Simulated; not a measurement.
**ScHgF4: from a guess to a relaxed structure**

The task: take a trial cell of ScHgF4 to zero force and stress.

Method: DFT PBE, scalar-relativistic, plane waves, PAW.

### Step 1. The system as given

It takes space group P4/mmm (No. 123, tetragonal). The conventional cell has a = 4.059 Å, b = 4.059 Å, c = 6.549 Å, α = 90.00°, β = 90.00°, γ = 90.00°. Around Sc (site symmetry 4/mmm) lie 8 F at 3.12 Å. Hg (site symmetry 4/mmm) is surrounded by 6 F at 2.03 to 2.05 Å. F (site symmetry 4mm) has 1 Hg at 2.05 Å as nearest neighbours. Around F (site symmetry mmm) lie 2 Hg at 2.03 Å.

As a file:

```
Sc Hg F
1.0
     4.05900    0.00000    0.00000
     0.00000    4.05900    0.00000
     0.00000    0.00000    6.54949
Sc Hg F
1 1 4
Direct
  0.50000 0.50000 0.50000
  0.00000 0.00000 0.00000
  0.00000 0.00000 0.68700
  0.50000 0.00000 0.00000
  0.00000 0.50000 0.00000
  0.00000 0.00000 0.31300
```

A structure generator made this guess: perovskite family, Dion-Jacobson layers, n = 1 (P4/mmm, No. 123). Lengths come from tabulated atomic sizes and are only a guess.

### Step 2. A first look at the guess

The input, input.yaml:

```yaml
crystal:
  lattice:
    - [4.059, 0.0, 0.0]
    - [0.0, 4.059, 0.0]
    - [0.0, 0.0, 6.54948974]
  atoms:
    - { symbol: Sc, position: [0.5, 0.5, 0.5] }
    - { symbol: Hg, position: [0.0, 0.0, 0.0] }
    - { symbol: F, position: [0.0, 0.0, 0.68699852] }
    - { symbol: F, position: [0.5, 0.0, 0.0] }
    - { symbol: F, position: [0.0, 0.5, 0.0] }
    - { symbol: F, position: [0.0, 0.0, 0.31300148] }
basis:
  ecutwfc: 420
kpoints:
  mp_grid: { grid: [4, 4, 4] }
hamiltonian:
  xc: pbe
scf:
  occupations: { method: gaussian, width: 0.1 }
  lower_state_search: "off"
output:
  forces: true
  stress: true
  eigenvalues: true
```

Launch:

```console
> dft run input.yaml --threads 1 --pin off --max-ram 2048MiB --backend cpu --events-out ev --progress --plain --runs-dir out
```

Log, shortened:

```text
[...]
SCF converged after 8 iterations
Free energy (F): -19177.628608 eV
[...]
E sigma→0 (E₀):  -19177.612863 eV
Entropy (-TS):   -0.031491 eV (-5.249 meV/atom)
Fermi energy:    6.491997 eV
[...]
--- Forces (eV/Å), atoms counted from 1 ---
  atom   1  Sc     0.00000000     0.00000000     0.00000000
  atom   2  Hg    -0.00000000    -0.00000000     0.00000000
  atom   3  F      0.00000000     0.00000000    -3.34851073
  atom   4  F     -0.00000000     0.00000000     0.00000000
  atom   5  F      0.00000000     0.00000000     0.00000000
  atom   6  F      0.00000000     0.00000000     3.34851073
[...]
--- Stress (GPa, compression-positive) ---
       11.001292       0.000000       0.000000
        0.000000      11.001292       0.000000
        0.000000       0.000000      20.023555
  P = ⅓ Tr σ = 14.0087 GPa (140.087 kbar)
--- Band table (eV; the first three rows and the last of 18) ---
[...]
```

Wall time 4.4 s (1 thread of Arm Neoverse V2, shared host); peak memory 0.38 GiB.

From the probe: pressure 14.0 GPa, largest force 3.35 eV/Å, gap on this mesh none (metal). A guess like this is first relaxed loosely on the coarse mesh.

### Step 3. Coarse relaxation

input.yaml: that of step 2 with these lines changed.

```diff
@@ -25 +25,6 @@
   eigenvalues: true
+relax:
+  adjacent_minimum: "off"
+  f_tol: 0.04
+  max_steps: 70
+  cell: { stress_tol: 0.4 }
```

Launch:

```console
> dft run input.yaml --threads 1 --pin off --max-ram 2048MiB --backend cpu --events-out ev --progress --plain --runs-dir out
```

Log:

```text
Warning: RAYON_NUM_THREADS=1 ignored (pool sized by the plan → 1); use --threads N
Engine: dft, aarch64-unknown-linux-gnu
Pseudopotentials: kind: paw
Pseudopotential: Sc, paw, valence charge 11, recommended cutoff 420 eV (normal), Sc.paw
Pseudopotential: Hg, paw, valence charge 20, recommended cutoff 420 eV (normal), Hg.paw
Pseudopotential: F, paw, valence charge 7, recommended cutoff 420 eV (normal), F.paw
Functional definition: PBE
  parameter kappa = 0.804
  parameter beta = 0.06672455060314922
  exchange = pbe_x(kappa = kappa, mu = beta*pi^2/3)
  correlation = pbe_c(beta = beta)
Crystal: 6 atoms, lattice volume = 107.906 Å³
Basis set: ecut = 420 eV, 2101 PW (Γ), exchange–correlation on 60×60×90 points (8 copies of the dense FFT grid, shifted against one another)
Bands: 36, of which v1, the nominal top of the filled ones, is band 30 counted from 1 (29 counted from 0)
Symmetry: 16 space group operations
Space group: P4/mmm (ITA 123), of the structure as read, at distance tolerance 4.8e-5 Å
k-points: 18 of 64
Non-local potential: Sc, projectors of the file, l = 0: 3, l = 1: 2, l = 2: 3, l = 3: 1
Non-local potential: Hg, projectors of the file, l = 0: 3, l = 1: 2, l = 2: 2, l = 3: 1
Non-local potential: F, projectors of the file, l = 0: 2, l = 1: 2, l = 2: 1
PAW form: soft (Blöchl's): semilocal exchange-correlation on the pseudo side does not see the compensation charge
PAW one-centre angular grid: Sc, 590 points (default); XC on 64 Gauss nodes
PAW one-centre angular grid: Hg, 590 points (default); XC on 64 Gauss nodes
PAW one-centre angular grid: F, 110 points (default); XC on 64 Gauss nodes
Initial density: superposition of atomic densities (neutral atoms: chi_scale 0, normalization atom), corrected by the library's trained network
Initial wavefunctions: pseudopotential atomic-orbital guess
Functional: x = pbe(κ = 0.804, μ = 0.2195149727645171), c = pbe(β = 0.06672455060314922)
SCF iter   1: F=—  HF=-19177.628798 eV  |F-HF|=—  |Δ(HF+E_count)|=         —  Δρ=7.77e-3  dr2=1.23e-1  ethr=1.77e-3  ⟨swp⟩=5.7  Hψ=2259  notcnv=0
preconditioner: auto → LDOS  [insulator: Δε(μ)=0.108 eV  Ē_g=9.505 eV  σ=0.100 eV  W_gap=0.55  n_scr=36 (ndim 8)  ℏωp=23.4 eV  f_vac=0.179  D(μ)=4.94/eV (n_scr^D=36)  ε∞_Penn≈7.1  β→1.0]
SCF iter   2: F=—  HF=-19177.629717 eV  |F-HF|=—  |Δ(HF+E_count)|=   9.20e-4  Δρ=6.67e-3  dr2=3.61e-2  ethr=2.09e-4  ⟨swp⟩=2.3  Hψ=1114  notcnv=0  defer=2
SCF iter   3: F=—  HF=-19177.628461 eV  |F-HF|=—  |Δ(HF+E_count)|=   1.26e-3  Δρ=2.18e-3  dr2=3.55e-3  ethr=6.12e-5  ⟨swp⟩=2.1  Hψ=959  notcnv=0  defer=2
SCF iter   4: F=—  HF=-19177.628140 eV  |F-HF|=—  |Δ(HF+E_count)|=   3.21e-4  Δρ=8.92e-4  dr2=4.09e-4  ethr=6.02e-6  ⟨swp⟩=2.0  Hψ=900  notcnv=0  defer=2
SCF iter   5: F=—  HF=-19177.628318 eV  |F-HF|=—  |Δ(HF+E_count)|=   1.78e-4  Δρ=3.28e-4  dr2=1.66e-4  ethr=6.94e-7  ⟨swp⟩=2.1  Hψ=1057  notcnv=0  defer=2
SCF iter   6: F=—  HF=-19177.628359 eV  |F-HF|=—  |Δ(HF+E_count)|=   4.17e-5  Δρ=1.08e-4  dr2=2.52e-5  ethr=2.82e-7  ⟨swp⟩=1.8  Hψ=741  notcnv=0  defer=2
SCF iter   7: F=—  HF=-19177.628608 eV  |F-HF|=—  |Δ(HF+E_count)|=   2.48e-4  Δρ=4.16e-5  dr2=1.99e-6  ethr=4.27e-8  ⟨swp⟩=2.1  Hψ=1039  notcnv=0  defer=2
SCF iter   8: F=-19177.628608 eV  HF=-19177.628608 eV  |F-HF|=1.79e-8  |Δ(HF+E_count)|=   6.40e-7  Δρ=8.38e-6  dr2=6.76e-8  ethr=1.69e-10  ⟨swp⟩=3.6  Hψ=2640  notcnv=0
the search or the solves at the SCF's close seem to have found levels that the self-consistency loop had missed (the run counts 1). By its estimate they hold under 1e-12 electrons; where the run keeps them, the occupations were computed again with them
SCF 1 converged in 8 iterations: F = -19177.628608 eV  dr2 = 6.76e-8
relax step   1: F+E_penalty+E_count = -19177.62860815 eV  Δ(F+E_penalty+E_count) = +0.000e0 eV  max|allowed force component| = 3.349e0 eV/Å  Δτ_max = 0.0000 Å  P = +14.009 GPa  Ω = 107.906 Å³  (8 SCF iters, dr2 threshold 1.00e-7 eV, accepted)
Crystal: 6 atoms, lattice volume = 120.580 Å³
Basis set: ecut = 420 eV, 2323 PW (Γ), exchange–correlation on 60×60×90 points (8 copies of the dense FFT grid, shifted against one another)
Initial density: handed on by an earlier stage of this run
Initial wavefunctions: those handed on with the density
SCF iter   1: F=—  HF=-19178.907339 eV  |F-HF|=—  |Δ(HF+E_count)|=         —  Δρ=2.60e-2  dr2=2.00e0  ethr=3.10e-3  ⟨swp⟩=5.1  Hψ=2066  notcnv=0
preconditioner: auto → LDOS  [metal: Δε(μ)=0.039 eV  Ē_g=9.367 eV  σ=0.100 eV  W_gap=0.21  n_scr=36 (ndim 8)  ℏωp=22.2 eV  f_vac=0.239  D(μ)=4.79/eV (n_scr^D=36)  β→1.0]
SCF iter   2: F=—  HF=-19178.603783 eV  |F-HF|=—  |Δ(HF+E_count)|=   3.04e-1  Δρ=1.59e-2  dr2=2.53e-1  ethr=3.10e-3  ⟨swp⟩=2.0  Hψ=966  notcnv=0  defer=2
SCF iter   3: F=—  HF=-19178.587232 eV  |F-HF|=—  |Δ(HF+E_count)|=   1.66e-2  Δρ=1.20e-2  dr2=1.15e-1  ethr=4.28e-4  ⟨swp⟩=2.2  Hψ=1185  notcnv=0
SCF iter   4: F=—  HF=-19178.574466 eV  |F-HF|=—  |Δ(HF+E_count)|=   1.28e-2  Δρ=4.70e-3  dr2=3.89e-2  ethr=1.95e-4  ⟨swp⟩=2.0  Hψ=899  notcnv=0
SCF iter   5: F=—  HF=-19178.568193 eV  |F-HF|=—  |Δ(HF+E_count)|=   6.27e-3  Δρ=1.99e-3  dr2=9.62e-3  ethr=6.60e-5  ⟨swp⟩=2.4  Hψ=937  notcnv=0
SCF iter   6: F=—  HF=-19178.567390 eV  |F-HF|=—  |Δ(HF+E_count)|=   8.03e-4  Δρ=9.41e-4  dr2=8.33e-4  ethr=1.63e-5  ⟨swp⟩=1.5  Hψ=694  notcnv=0
SCF iter   7: F=—  HF=-19178.567476 eV  |F-HF|=—  |Δ(HF+E_count)|=   8.56e-5  Δρ=3.29e-4  dr2=1.58e-4  ethr=1.41e-6  ⟨swp⟩=2.0  Hψ=971  notcnv=0
SCF iter   8: F=—  HF=-19178.568082 eV  |F-HF|=—  |Δ(HF+E_count)|=   6.06e-4  Δρ=1.67e-4  dr2=4.62e-5  ethr=2.68e-7  ⟨swp⟩=2.0  Hψ=972  notcnv=0
SCF iter   9: F=—  HF=-19178.568085 eV  |F-HF|=—  |Δ(HF+E_count)|=   3.73e-6  Δρ=5.69e-5  dr2=2.77e-6  ethr=7.83e-8  ⟨swp⟩=1.6  Hψ=674  notcnv=0
SCF iter  10: F=-19178.568086 eV  HF=-19178.568086 eV  |F-HF|=9.72e-8  |Δ(HF+E_count)|=   8.80e-7  Δρ=2.08e-5  dr2=4.30e-7  ethr=1.02e-9  ⟨swp⟩=5.4  Hψ=2591  notcnv=0
SCF 2 converged in 10 iterations: F = -19178.568086 eV  dr2 = 4.30e-7
relax step   2: F+E_penalty+E_count = -19178.56808630 eV  Δ(F+E_penalty+E_count) = -9.395e-1 eV  max|allowed force component| = 4.729e-1 eV/Å  Δτ_max = 0.1222 Å  P = +1.279 GPa  Ω = 120.580 Å³  energy of the carried Pulay correction = -3.346e-2 eV  (10 SCF iters, dr2 threshold 6.00e-7 eV, accepted)
Crystal: 6 atoms, lattice volume = 123.358 Å³
Basis set: ecut = 420 eV, 2411 PW (Γ), exchange–correlation on 60×60×90 points (8 copies of the dense FFT grid, shifted against one another)
iter 1 solved again at ethr=5.56e-5 eV; its pass at ethr=3.10e-3 eV (dr2=3.28e-2 eV) is discarded
SCF iter   1: F=—  HF=-19178.678614 eV  |F-HF|=—  |Δ(HF+E_count)|=         —  Δρ=4.59e-3  dr2=3.28e-2  ethr=5.56e-5  ⟨swp⟩=1.2  Hψ=2892  notcnv=0
preconditioner: auto → LDOS  [insulator: Δε(μ)=0.115 eV  Ē_g=8.433 eV  σ=0.100 eV  W_gap=0.58  n_scr=36 (ndim 8)  ℏωp=21.9 eV  f_vac=0.242  D(μ)=5.94/eV (n_scr^D=46)  ε∞_Penn≈7.8  β→1.0]
SCF iter   2: F=—  HF=-19178.676680 eV  |F-HF|=—  |Δ(HF+E_count)|=   1.93e-3  Δρ=4.67e-3  dr2=2.36e-2  ethr=5.55e-5  ⟨swp⟩=2.0  Hψ=1074  notcnv=0
SCF iter   3: F=—  HF=-19178.671500 eV  |F-HF|=—  |Δ(HF+E_count)|=   5.18e-3  Δρ=1.64e-3  dr2=3.16e-3  ethr=3.99e-5  ⟨swp⟩=2.2  Hψ=1083  notcnv=0
SCF iter   4: F=—  HF=-19178.671268 eV  |F-HF|=—  |Δ(HF+E_count)|=   2.31e-4  Δρ=7.61e-4  dr2=7.82e-4  ethr=5.35e-6  ⟨swp⟩=1.6  Hψ=710  notcnv=0
SCF iter   5: F=—  HF=-19178.671267 eV  |F-HF|=—  |Δ(HF+E_count)|=   1.06e-6  Δρ=3.58e-4  dr2=1.28e-4  ethr=1.32e-6  ⟨swp⟩=2.2  Hψ=998  notcnv=0
SCF iter   6: F=—  HF=-19178.671943 eV  |F-HF|=—  |Δ(HF+E_count)|=   6.76e-4  Δρ=8.47e-5  dr2=7.07e-6  ethr=2.18e-7  ⟨swp⟩=2.0  Hψ=1096  notcnv=0
SCF iter   7: F=—  HF=-19178.671955 eV  |F-HF|=—  |Δ(HF+E_count)|=   1.17e-5  Δρ=2.93e-5  dr2=9.16e-7  ethr=1.20e-8  ⟨swp⟩=2.0  Hψ=1101  notcnv=0
SCF iter   8: F=-19178.671955 eV  HF=-19178.671955 eV  |F-HF|=4.93e-8  |Δ(HF+E_count)|=   2.81e-7  Δρ=9.62e-6  dr2=7.62e-8  ethr=1.02e-9  ⟨swp⟩=5.0  Hψ=2563  notcnv=0
SCF 3 converged in 8 iterations: F = -19178.671955 eV  dr2 = 7.62e-8
relax step   3: F+E_penalty+E_count = -19178.67195524 eV  Δ(F+E_penalty+E_count) = -1.039e-1 eV  max|allowed force component| = 5.014e-1 eV/Å  Δτ_max = 0.0045 Å  P = -0.306 GPa  Ω = 123.358 Å³  energy of the carried Pulay correction = -4.031e-2 eV  (8 SCF iters, dr2 threshold 6.00e-7 eV, accepted)
[... 12 lines left out ...]
relax step   4: F+E_penalty+E_count = -19178.75204825 eV  Δ(F+E_penalty+E_count) = -8.009e-2 eV  max|allowed force component| = 1.765e-2 eV/Å  Δτ_max = 0.0414 Å  P = +0.200 GPa  Ω = 122.338 Å³  energy of the carried Pulay correction = -3.782e-2 eV  (7 SCF iters, dr2 threshold 6.00e-7 eV, accepted)
[... 12 lines left out ...]
relax step   5: F+E_penalty+E_count = -19178.75780161 eV  Δ(F+E_penalty+E_count) = -5.753e-3 eV  max|allowed force component| = 2.505e-2 eV/Å  Δτ_max = 0.0033 Å  P = +0.138 GPa  Ω = 122.621 Å³  energy of the carried Pulay correction = -3.851e-2 eV  (7 SCF iters, dr2 threshold 6.00e-7 eV, accepted)
[... 13 lines left out ...]
relax step   6: F+E_penalty+E_count = -19178.88467774 eV  Δ(F+E_penalty+E_count) = -1.269e-1 eV  max|allowed force component| = 3.278e-2 eV/Å  Δτ_max = 0.0000 Å  P = +1.738 GPa  Ω = 122.621 Å³  stress off target by 2.95e0 GPa  SCF on the basis re-selected at this cell (its energy is not comparable with the rows above)  (8 SCF iters)
[... 14 lines left out ...]
relax step   7: F+E_penalty+E_count = -19178.91150269 eV  Δ(F+E_penalty+E_count) = -2.682e-2 eV  max|allowed force component| = 4.595e-2 eV/Å  Δτ_max = 0.0030 Å  P = +0.774 GPa  Ω = 125.350 Å³  energy of the carried Pulay correction = -8.155e-3 eV  (8 SCF iters, dr2 threshold 6.00e-7 eV, accepted)
[... 13 lines left out ...]
relax step   8: F+E_penalty+E_count = -19178.91083713 eV  Δ(F+E_penalty+E_count) = +6.656e-4 eV  max|allowed force component| = 1.199e-2 eV/Å  Δτ_max = 0.0085 Å  P = -0.138 GPa  Ω = 128.204 Å³  energy of the carried Pulay correction = -1.836e-2 eV  (8 SCF iters, dr2 threshold 6.00e-7 eV, accepted)
Basis set: ecut = 420 eV, 2489 PW (Γ), exchange–correlation on 60×60×108 points (8 copies of the dense FFT grid, shifted against one another)
iter 1 solved again at ethr=6.91e-7 eV; its pass at ethr=3.10e-3 eV (dr2=4.08e-4 eV) is discarded
SCF iter   1: F=—  HF=-19178.932996 eV  |F-HF|=—  |Δ(HF+E_count)|=         —  Δρ=6.49e-4  dr2=8.15e-5  ethr=6.91e-7  ⟨swp⟩=2.9  Hψ=3865  notcnv=0
preconditioner: auto → LDOS  [insulator: Δε(μ)=0.103 eV  Ē_g=8.507 eV  σ=0.100 eV  W_gap=0.53  n_scr=36 (ndim 8)  ℏωp=21.5 eV  f_vac=0.251  D(μ)=6.07/eV (n_scr^D=46)  ε∞_Penn≈7.4  β→1.0]
SCF iter   2: F=—  HF=-19178.935576 eV  |F-HF|=—  |Δ(HF+E_count)|=   2.58e-3  Δρ=4.66e-4  dr2=1.67e-4  ethr=1.38e-7  ⟨swp⟩=2.2  Hψ=1054  notcnv=0
SCF iter   3: F=—  HF=-19178.935540 eV  |F-HF|=—  |Δ(HF+E_count)|=   3.57e-5  Δρ=1.71e-4  dr2=2.55e-5  ethr=1.38e-7  ⟨swp⟩=2.2  Hψ=1031  notcnv=0
SCF iter   4: F=—  HF=-19178.935526 eV  |F-HF|=—  |Δ(HF+E_count)|=   1.41e-5  Δρ=4.87e-5  dr2=2.07e-6  ethr=4.32e-8  ⟨swp⟩=2.0  Hψ=1011  notcnv=0
SCF iter   5: F=—  HF=-19178.935525 eV  |F-HF|=—  |Δ(HF+E_count)|=   7.06e-7  Δρ=4.62e-6  dr2=1.97e-8  ethr=3.52e-9  ⟨swp⟩=2.0  Hψ=978  notcnv=0
SCF iter   6: F=—  HF=-19178.935526 eV  |F-HF|=—  |Δ(HF+E_count)|=   3.24e-8  Δρ=2.38e-6  dr2=6.45e-9  ethr=6.51e-12  ⟨swp⟩=4.9  Hψ=2289  notcnv=0
SCF iter   7: F=-19178.935526 eV  HF=-19178.935526 eV  |F-HF|=8.69e-10  |Δ(HF+E_count)|=   1.16e-9  Δρ=5.43e-7  dr2=5.15e-10  ethr=6.51e-12  ⟨swp⟩=4.3  Hψ=2121  notcnv=0
SCF 9 converged in 7 iterations: F = -19178.935526 eV  dr2 = 5.15e-10
relax step   9: F+E_penalty+E_count = -19178.93552553 eV  Δ(F+E_penalty+E_count) = -2.469e-2 eV  max|allowed force component| = 1.038e-2 eV/Å  Δτ_max = 0.0000 Å  P = -0.007 GPa  Ω = 128.204 Å³  stress off target by 2.66e-1 GPa  SCF on the basis re-selected at this cell (its energy is not comparable with the rows above)  (7 SCF iters)
basis re-selected at this cell: Δ(F+E_penalty+E_count) = -2.469e-2 eV, ΔP = +0.132 GPa vs the last step (what re-selecting the basis moved, of the pressure what is left beyond the Pulay correction that the steps carried, after the strain that the cell walked since its last selection, with what the two solves' SCF thresholds leave and, on support functions, any second-order correction that the steps lacked; it is no measure of the basis error at this ecutwfc). The dense FFT grid was sized anew with the basis: this SCF ran on 30×30×54 points, the steps before it on 30×30×50, so part of this shift can come from that change (see relax.cell in the input reference). This SCF's stress stands 2.66e-1 GPa from its target on what of the cell is left free (relax.cell.stress_tol is 4.00e-1 GPa) and its largest allowed force component is 1.04e-2 eV/Å (relax.f_tol is 4.00e-2 eV/Å): within both
SCF converged after 7 iterations
Free energy (F): -19178.935526 eV
Harris-Foulkes:  -19178.935526 eV  (|F-HF|=8.69e-10)
Internal energy: -19178.905121 eV  (E = F + TS)
E sigma→0 (E₀):  -19178.920323 eV
Entropy (-TS):   -0.030404 eV (-5.067 meV/atom)
Fermi energy:    4.155735 eV
--- Per-component energies (eV) ---
  E_band       = -959.652116
  E_kinetic    = 1680.193595
  E_local      = -8309.226364  (includes V_loc(G=0)·N_el)
  E_nonlocal   = 456.044993
  E_hartree    = 3413.047476
  E_xc         = -638.311352
  E_vxc        = -792.802867  (∫ρ·V_xc dr)
  E_paw        = -11701.810174  (= ΣΔE_a)
  E_vpaw       = -819.965318  (= ΣTr[D̂ρ^β])
  E_aug_tail   = 0.009397  (compensation charges beyond the density's cutoff)
  E_ewald      = -4078.852691
  E_smearing   = -0.030404  (= −TS)
  E_closure    = 0.000000  (closes the sum)
  Σ components = -19178.935526   (vs F -19178.935526, Δ=0.00e0)
--- Forces (eV/Å), atoms counted from 1 ---
  atom   1  Sc     0.00000000    -0.00000000     0.00000000
  atom   2  Hg    -0.00000000     0.00000000     0.00000000
  atom   3  F     -0.00000000     0.00000000    -0.01037588
  atom   4  F     -0.00000000    -0.00000000    -0.00000000
  atom   5  F     -0.00000000     0.00000000     0.00000000
  atom   6  F     -0.00000000     0.00000000     0.01037588
  max |Σ_I F_I| component: 4.07e-20 eV/Å
--- Stress (GPa, compression-positive) ---
       -0.142918       0.000000       0.000000
        0.000000      -0.142918       0.000000
        0.000000       0.000000       0.266288
  P = ⅓ Tr σ = -0.0065 GPa (-0.065 kbar)
--- Band table (eV; the first three rows and the last of 18) ---
  k-point 0: bands = ["-108.9060", "-57.4746", "-57.4746", "-57.4209", "-47.8225", "-26.5532", "-26.3012", "-26.3012", "-18.9684", "-18.6634", "-17.8244", "-17.4805", "-1.4570", "-1.3868", "-1.3868", "-1.0583", "-1.0371", "-1.0371", "-0.2823", "-0.0060", "0.5199", "0.5507", "0.5507", "0.6197", "0.6197", "0.7486", "1.0103", "1.0103", "1.6968", "3.6490", "3.7761", "4.2035", "4.6403", "4.6403", "4.8152", "6.1568"]
  k-point 1: bands = ["-108.9060", "-57.4746", "-57.4746", "-57.4209", "-47.8225", "-26.5532", "-26.3012", "-26.3012", "-18.9681", "-18.6634", "-17.8223", "-17.4835", "-1.3860", "-1.3860", "-1.3101", "-1.0583", "-1.0426", "-1.0426", "-0.3672", "-0.0060", "0.4702", "0.5189", "0.5811", "0.5811", "0.6242", "0.6242", "0.9789", "0.9789", "1.8419", "3.7785", "3.8266", "4.2446", "4.6409", "4.6409", "4.8151", "5.8047"]
  k-point 2: bands = ["-108.9060", "-57.4746", "-57.4746", "-57.4209", "-47.8225", "-26.5532", "-26.3012", "-26.3012", "-18.9678", "-18.6634", "-17.8201", "-17.4864", "-1.3854", "-1.3854", "-1.0780", "-1.0584", "-1.0480", "-1.0480", "-0.5551", "-0.0060", "0.2626", "0.5180", "0.6029", "0.6029", "0.6439", "0.6439", "0.9404", "0.9404", "1.9368", "3.7808", "3.9802", "4.3724", "4.6414", "4.6414", "4.8151", "5.4383"]
  k-point 17: bands = ["-108.9060", "-57.4757", "-57.4757", "-57.4208", "-47.8214", "-26.5511", "-26.3125", "-26.3125", "-18.5653", "-18.5653", "-17.8023", "-17.4780", "-4.4893", "-4.3084", "-2.6679", "-1.9807", "-1.9807", "-0.6936", "-0.0156", "0.3155", "0.3155", "0.6702", "0.6702", "1.1633", "1.5809", "1.5809", "1.7875", "2.7142", "4.3244", "4.5408", "4.5408", "4.5909", "4.8464", "5.0138", "7.1757", "8.7848"]
--- Relaxed structure (7 steps of the walk, 7 accepted, 2 SCFs on fresh bases) ---
  F+E_penalty+E_count = -19178.93552553 eV   max|allowed force component| = 1.038e-2 eV/Å   (the final SCF, on the basis selected at the relaxed cell)
  cell:  # Å, volume = 128.2037 Å³
    - [4.1308632961965, -1.6009666914287048e-33, 0.0]
    - [-1.6009666914287048e-33, 4.1308632961965, 0.0]
    - [0.0, 0.0, 7.513094815110148]
  atoms:
    - { symbol: Sc, position: [0.5, 0.5, 0.5000000000000001] }
    - { symbol: Hg, position: [-1.328307651089322e-35, 8.88112673693442e-37, 4.4143985380068386e-20] }
    - { symbol: F, position: [1.0997151715995318e-35, 2.8342378369173327e-36, 0.66046587493769] }
    - { symbol: F, position: [0.5, -1.3360303699910198e-36, 4.4143985380068386e-20] }
    - { symbol: F, position: [8.402318165030106e-36, 0.5, 4.4143985380068386e-20] }
    - { symbol: F, position: [1.6742854578846806e-35, -8.726672358900779e-37, 0.3395341250623101] }
```

Run time: 39 s. Hardware: 1 thread of Arm Neoverse V2, shared host; peak memory 0.41 GiB.

Step by step:

```
step  E - E(step 1) (eV/cell)  largest force component (eV/Å)  pressure (GPa)  volume (Å³)
   1                   0.0000                          3.3485           14.01       107.91
   2                  -0.9395                          0.4729            1.28       120.58
   3                  -1.0433                          0.5014           -0.31       123.36
   4                  -1.1234                          0.0177            0.20       122.34
   5                  -1.1292                          0.0250            0.14       122.62
   6                  -1.2561                          0.0328            1.74       122.62
   7                  -1.2829                          0.0459            0.77       125.35
   8                  -1.2822                          0.0120           -0.14       128.20
   9                  -1.3069                          0.0104           -0.01       128.20
```

Step 1 is the start. Steps 6, 9 each repeat the geometry before them on a plane-wave basis chosen anew, so the energy can jump there without any move.

|  | before | after | change |
| --- | --- | --- | --- |
| a (Å) | 4.059 | 4.131 | +1.8 % |
| b (Å) | 4.059 | 4.131 | +1.8 % |
| c (Å) | 6.549 | 7.513 | +14.7 % |
| volume (Å³/atom) | 17.98 | 21.37 | +18.8 % |
| shortest distance (Å) | 2.030 | 2.065 | +1.8 % |
| space group (0.01 Å) | P4/mmm | P4/mmm | same |


The run keeps the 16 symmetry operations of the start, so it could not have lowered the symmetry.

(Part 1 of 3 ends here.)
